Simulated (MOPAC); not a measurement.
# RM1 run of C6H12O (hexanal)

What is the adiabatic ionisation energy of C6H12O (hexanal) at RM1? 

Program for the calculation: MOPAC 23.2.5.

8 further runs of the same task are left out: 4 that didn't finish, 4 set aside as unsound or not needed.

### Step 1. Starting point

The species is C6H12O (19 atoms), meant as a singlet with charge 0. SMILES: `CCCCCC=O`. All atoms were displaced at random from a relaxed shape. The run starts from this shape.

Some bond lengths: C1–C2 1.503 Å, C2–C3 1.515 Å, C3–C4 1.558 Å, C4–C5 1.535 Å, C5–C6 1.501 Å, C6–O7 1.223 Å, C1–H8 1.093 Å, C1–H9 1.100 Å, C1–H10 1.112 Å, C2–H11 1.120 Å, C2–H12 1.114 Å, C3–H13 1.097 Å, C3–H14 1.083 Å, C4–H15 1.067 Å, C4–H16 1.095 Å, C5–H17 1.080 Å. Some angles: C1–C2–C3 111.8°, C2–C3–C4 111.2°, C3–C4–C5 109.6°, C4–C5–C6 110.4°, C5–C6–O7 124.0°, C1–C2–H11 110.5°, C1–C2–H12 109.7°, C3–C2–H11 108.8°, C3–C2–H12 109.9°, C2–C1–H8 110.4°.

### Step 2. A geometry optimisation at RM1

job.mop

```
RM1 MULLIK DISP GNORM=0.01 CYCLES=300 PRECISE EF AUX(PRECISION=9) THREADS=1
job C6H12O

C      2.665472 +1    -0.765775 +1    -0.449884 +1
C      1.198378 +1    -1.052902 +1    -0.608216 +1
C      0.345845 +1    -0.089616 +1     0.192743 +1
C     -1.171349 +1    -0.400453 +1     0.019652 +1
C     -1.999695 +1     0.607497 +1     0.828420 +1
C     -1.887634 +1     1.977866 +1     0.227455 +1
O     -1.800104 +1     3.007633 +1     0.882287 +1
H      2.894119 +1     0.246982 +1    -0.792875 +1
H      2.986796 +1    -0.837023 +1     0.600232 +1
H      3.283217 +1    -1.480142 +1    -1.037461 +1
H      0.900700 +1    -0.988552 +1    -1.685854 +1
H      0.984333 +1    -2.099988 +1    -0.293860 +1
H      0.539669 +1     0.932886 +1    -0.154900 +1
H      0.588136 +1    -0.155438 +1     1.246407 +1
H     -1.427567 +1    -0.368000 +1    -1.015524 +1
H     -1.358782 +1    -1.419460 +1     0.375183 +1
H     -1.725946 +1     0.632249 +1     1.872475 +1
H     -3.069077 +1     0.300125 +1     0.733454 +1
H     -1.956356 +1     2.016566 +1    -0.867791 +1
```

Started as:

```sh
$ mopac job.mop
```

job.out, shortened:

```text
MOPAC v23.2.5
RM1 CALCULATION RESULTS
[...]
 *  GNORM      - EXIT WHEN GRADIENT NORM DROPS BELOW 0.010
[...]
           Empirical Formula: C6 H12 O  =    19 atoms
      MOLECULAR POINT GROUP   :   C1
[...]
 CYCLE:     1 TIME:   0.012 TIME LEFT:  2.00D  GRAD.:    88.987 HEAT: -57.50845
[...]
 CYCLE:    88 TIME:   0.004 TIME LEFT:  2.00D  GRAD.:     0.009 HEAT: -60.94567
[...]
     SCF FIELD WAS ACHIEVED
[...]
                              SUM =        -60.94567 KCAL/MOL = FINAL HEAT OF FORMATION
          TOTAL ENERGY            =      -1239.57335 EV
          ELECTRONIC ENERGY       =      -5316.80640 EV
          CORE-CORE REPULSION     =       4077.23305 EV
          COSMO AREA              =        158.62 SQUARE ANGSTROMS
          COSMO VOLUME            =        149.70 CUBIC ANGSTROMS
          GRADIENT NORM           =          0.00905          =       0.00208 PER ATOM
          IONIZATION POTENTIAL    =         10.395326 EV
          HOMO LUMO ENERGIES (EV) =        -10.395  1.076
          NO. OF FILLED LEVELS    =         21
          MOLECULAR WEIGHT        =        100.1602         POINT GROUP:  C1
[...]
                             CARTESIAN COORDINATES
   1    C        2.654151024    -0.740522827    -0.452453908
   2    C        1.179001359    -1.081801236    -0.585161824
   3    C        0.319424847    -0.058972934     0.153745979
   4    C       -1.162294441    -0.397944025     0.015280910
   5    C       -2.020975282     0.597166809     0.786994180
   6    C       -1.858054408     1.987364567     0.226477378
   7    O       -1.764474876     2.959384807     0.949309612
   8    H        2.893503990     0.247328990    -0.871927375
   9    H        2.986853629    -0.728768642     0.595531691
  10    H        3.290799396    -1.467825886    -0.976836423
  11    H        0.892247473    -1.129913838    -1.657072194
  12    H        0.986930628    -2.104695013    -0.197410091
  13    H        0.524662475     0.962397750    -0.231423644
[...]
              NET ATOMIC CHARGES AND DIPOLE CONTRIBUTIONS
  ATOM NO.   TYPE          CHARGE      No. of ELECS.   s-Pop       p-Pop
    1          C          -0.178210        4.1782     1.15568     3.02253
    2          C          -0.111471        4.1115     1.16665     2.94482
    3          C          -0.128337        4.1283     1.17150     2.95684
    4          C          -0.107899        4.1079     1.16757     2.94033
    5          C          -0.230491        4.2305     1.18268     3.04781
    6          C           0.241829        3.7582     1.22157     2.53660
    7          O          -0.304890        6.3049     1.90404     4.40085
    8          H           0.059383        0.9406     0.94062
    9          H           0.059812        0.9402     0.94019
   10          H           0.057292        0.9427     0.94271
   11          H           0.059376        0.9406     0.94062
   12          H           0.060640        0.9394     0.93936
[...]
 DIPOLE           X         Y         Z       TOTAL
 POINT-CHG.    -0.037    -1.944    -1.160     2.264
 HYBRID        -0.078    -0.303    -0.147     0.346
 SUM           -0.115    -2.247    -1.306     2.602
[...]
 * JOB ENDED NORMALLY *
[...]
```

Run time: 0.68 s. Hardware: 1 thread of Intel Xeon Platinum 8259CL at 2.50GHz (Skylake/Cascade Lake), shared host.

Steps, from the record of the run:

```tsv
step	energy from the first frame kept (eV)	largest force (eV/Å)
0	0.0000	2.0834
4	-0.1285	0.5850
8	-0.1444	0.2884
12	-0.1456	0.1626
16	-0.1464	0.0621
20	-0.1466	0.0581
24	-0.1474	0.0296
28	-0.1480	0.0298
32	-0.1483	0.0126
36	-0.1484	0.0052
40	-0.1484	0.0082
44	-0.1486	0.0139
48	-0.1489	0.0103
52	-0.1490	0.0066
56	-0.1490	0.0067
60	-0.1490	0.0024
64	-0.1490	0.0010
68	-0.1490	0.0010
72	-0.1490	0.0004
76	-0.1490	0.0008
80	-0.1491	0.0009
84	-0.1491	0.0005
87	-0.1491	0.0001
```

After the run. Some bond lengths: C1–C2 1.520 Å, C2–C3 1.527 Å, C3–C4 1.526 Å, C4–C5 1.524 Å, C5–C6 1.508 Å, C6–O7 1.215 Å, C1–H8 1.100 Å, C1–H9 1.100 Å, C1–H10 1.100 Å, C2–H11 1.111 Å, C2–H12 1.111 Å, C3–H13 1.111 Å, C3–H14 1.111 Å, C4–H15 1.111 Å, C4–H16 1.111 Å, C5–H17 1.111 Å. Some angles: C1–C2–C3 110.7°, C2–C3–C4 110.7°, C3–C4–C5 110.9°, C4–C5–C6 110.7°, C5–C6–O7 121.7°, C1–C2–H11 110.2°, C1–C2–H12 110.1°, C3–C2–H11 110.5°, C3–C2–H12 110.5°, C2–C1–H8 112.3°.

### Step 3. The doublet cation: a geometry optimisation at RM1

run.mop

```
RM1 DISP GNORM=0.05 CHARGE=1 CYCLES=300 DOUBLET AUX(PRECISION=9) THREADS=1
RM1 optimise

C      2.654151 +1    -0.740523 +1    -0.452454 +1
C      1.179001 +1    -1.081801 +1    -0.585162 +1
C      0.319425 +1    -0.058973 +1     0.153746 +1
C     -1.162294 +1    -0.397944 +1     0.015281 +1
C     -2.020975 +1     0.597167 +1     0.786994 +1
C     -1.858054 +1     1.987365 +1     0.226477 +1
O     -1.764475 +1     2.959385 +1     0.949310 +1
H      2.893504 +1     0.247329 +1    -0.871927 +1
H      2.986854 +1    -0.728769 +1     0.595532 +1
H      3.290799 +1    -1.467826 +1    -0.976836 +1
H      0.892247 +1    -1.129914 +1    -1.657072 +1
H      0.986931 +1    -2.104695 +1    -0.197410 +1
H      0.524662 +1     0.962398 +1    -0.231424 +1
H      0.607532 +1    -0.016510 +1     1.225520 +1
H     -1.460974 +1    -0.423846 +1    -1.054423 +1
H     -1.361473 +1    -1.426803 +1     0.383410 +1
H     -1.785922 +1     0.566734 +1     1.872254 +1
H     -3.095910 +1     0.321692 +1     0.726835 +1
H     -1.843695 +1     2.073665 +1    -0.876629 +1
```

Started as:

```sh
$ mopac run.mop
```

run.out, shortened:

```text
MOPAC v23.2.5
RM1 CALCULATION RESULTS
[...]
 *  GNORM      - EXIT WHEN GRADIENT NORM DROPS BELOW 0.050
[...]
           Empirical Formula: C6 H12 O  =    19 atoms
      MOLECULAR POINT GROUP   :   C1
[...]
 CYCLE:     1 TIME:   0.117 TIME LEFT:  2.00D  GRAD.:    33.493 HEAT:  163.7549
[...]
 CYCLE:   103 TIME:   0.008 TIME LEFT:  2.00D  GRAD.:     0.037 HEAT:  162.8724
[...]
     SCF FIELD WAS ACHIEVED
[...]
                              SUM =        162.87239 KCAL/MOL = FINAL HEAT OF FORMATION
          TOTAL ENERGY            =      -1229.86768 EV
          ELECTRONIC ENERGY       =      -5301.65794 EV
          CORE-CORE REPULSION     =       4071.79026 EV
          COSMO AREA              =        159.02 SQUARE ANGSTROMS
          COSMO VOLUME            =        150.04 CUBIC ANGSTROMS
          GRADIENT NORM           =          0.03749          =       0.00860 PER ATOM
          IONIZATION POTENTIAL    =         14.536865 EV
          ALPHA SOMO LUMO (EV)    =        -14.538 -6.721
          BETA  SOMO LUMO (EV)    =        -14.537 -8.963
          NO. OF ALPHA ELECTRONS  =         21
          NO. OF BETA  ELECTRONS  =         20
          MOLECULAR WEIGHT        =        100.1602         POINT GROUP:  C1
[...]
              NET ATOMIC CHARGES AND DIPOLE CONTRIBUTIONS
  ATOM NO.   TYPE          CHARGE      No. of ELECS.   s-Pop       p-Pop
    1          C          -0.189651        4.1897     1.15585     3.03380
    2          C          -0.110009        4.1100     1.16711     2.94289
    3          C          -0.130365        4.1304     1.17452     2.95584
    4          C          -0.166099        4.1661     1.17843     2.98767
    5          C          -0.103417        4.1034     1.20620     2.89722
    6          C           0.207585        3.7924     1.29555     2.49686
    7          O           0.149778        5.8502     1.90573     3.94449
    8          H           0.065287        0.9347     0.93471
    9          H           0.071918        0.9281     0.92808
   10          H           0.086053        0.9139     0.91395
   11          H           0.072161        0.9278     0.92784
   12          H           0.080843        0.9192     0.91916
[...]
 DIPOLE           X         Y         Z       TOTAL
 POINT-CHG.    -5.914     3.574     0.226     6.914
 HYBRID        -0.275     0.448    -0.072     0.531
 SUM           -6.189     4.023     0.154     7.383
[...]
 * JOB ENDED NORMALLY *
[...]
```

Run time: 1.2 s. Hardware: 1 thread of Intel Xeon Platinum 8259CL at 2.50GHz (Skylake/Cascade Lake), shared host.

Step by step:

```tsv
step	energy from the first frame kept (eV)	largest force (eV/Å)
0	0.0000	0.9122
5	-0.0335	0.2703
10	-0.0358	0.0700
15	-0.0362	0.0466
20	-0.0366	0.0468
25	-0.0373	0.0167
30	-0.0377	0.0120
35	-0.0378	0.0078
40	-0.0379	0.0128
45	-0.0380	0.0065
50	-0.0381	0.0040
55	-0.0381	0.0053
60	-0.0381	0.0218
65	-0.0382	0.0034
70	-0.0382	0.0068
75	-0.0382	0.0025
80	-0.0382	0.0079
85	-0.0382	0.0028
90	-0.0383	0.0018
95	-0.0383	0.0012
100	-0.0383	0.0024
102	-0.0383	0.0007
```

After the run. Some bond lengths: C1–C2 1.520 Å, C2–C3 1.529 Å, C3–C4 1.526 Å, C4–C5 1.517 Å, C5–C6 1.544 Å, C6–O7 1.207 Å, C1–H8 1.100 Å, C1–H9 1.100 Å, C1–H10 1.101 Å, C2–H11 1.111 Å, C2–H12 1.111 Å, C3–H13 1.112 Å, C3–H14 1.111 Å, C4–H15 1.112 Å, C4–H16 1.117 Å, C5–H17 1.115 Å. Some angles: C1–C2–C3 110.4°, C2–C3–C4 110.4°, C3–C4–C5 111.6°, C4–C5–C6 108.9°, C5–C6–O7 122.6°, C1–C2–H11 110.3°, C1–C2–H12 110.2°, C3–C2–H11 110.6°, C3–C2–H12 110.4°, C2–C1–H8 112.6°.

### Step 4. Results

Level: RM1.

| quantity | value |
| --- | --- |
| run 1, RM1: total energy at the end | -45.55348 Eh |
| run 1, RM1: dipole moment | 2.60 D |
| run 1, RM1: HOMO energy | -10.39 eV |
| run 1, RM1: LUMO energy | 1.08 eV |
| run 1, RM1: HOMO–LUMO gap | 11.47 eV |
| run 1, RM1: heat of formation | -60.9 kcal/mol |
| doublet cation: total energy at the end | -45.19680 Eh |
| doublet cation: HOMO energy (over α and β) | -14.54 eV |
| doublet cation: LUMO energy (over α and β) | -8.96 eV |
| doublet cation: heat of formation | 162.9 kcal/mol |
| doublet cation: ⟨S²⟩ | 0.765 |
| adiabatic ionisation energy (to the doublet cation, no zero-point term) | 9.706 eV |

**Reading.** The adiabatic ionisation energy (to the doublet cation, no zero-point term) is 9.71 eV (224 kcal/mol). The optimisation (run 1, RM1) took 87 steps and changed the energy by -0.149 eV. The optimisation (doublet cation) took 102 steps and changed the energy by -0.038 eV.
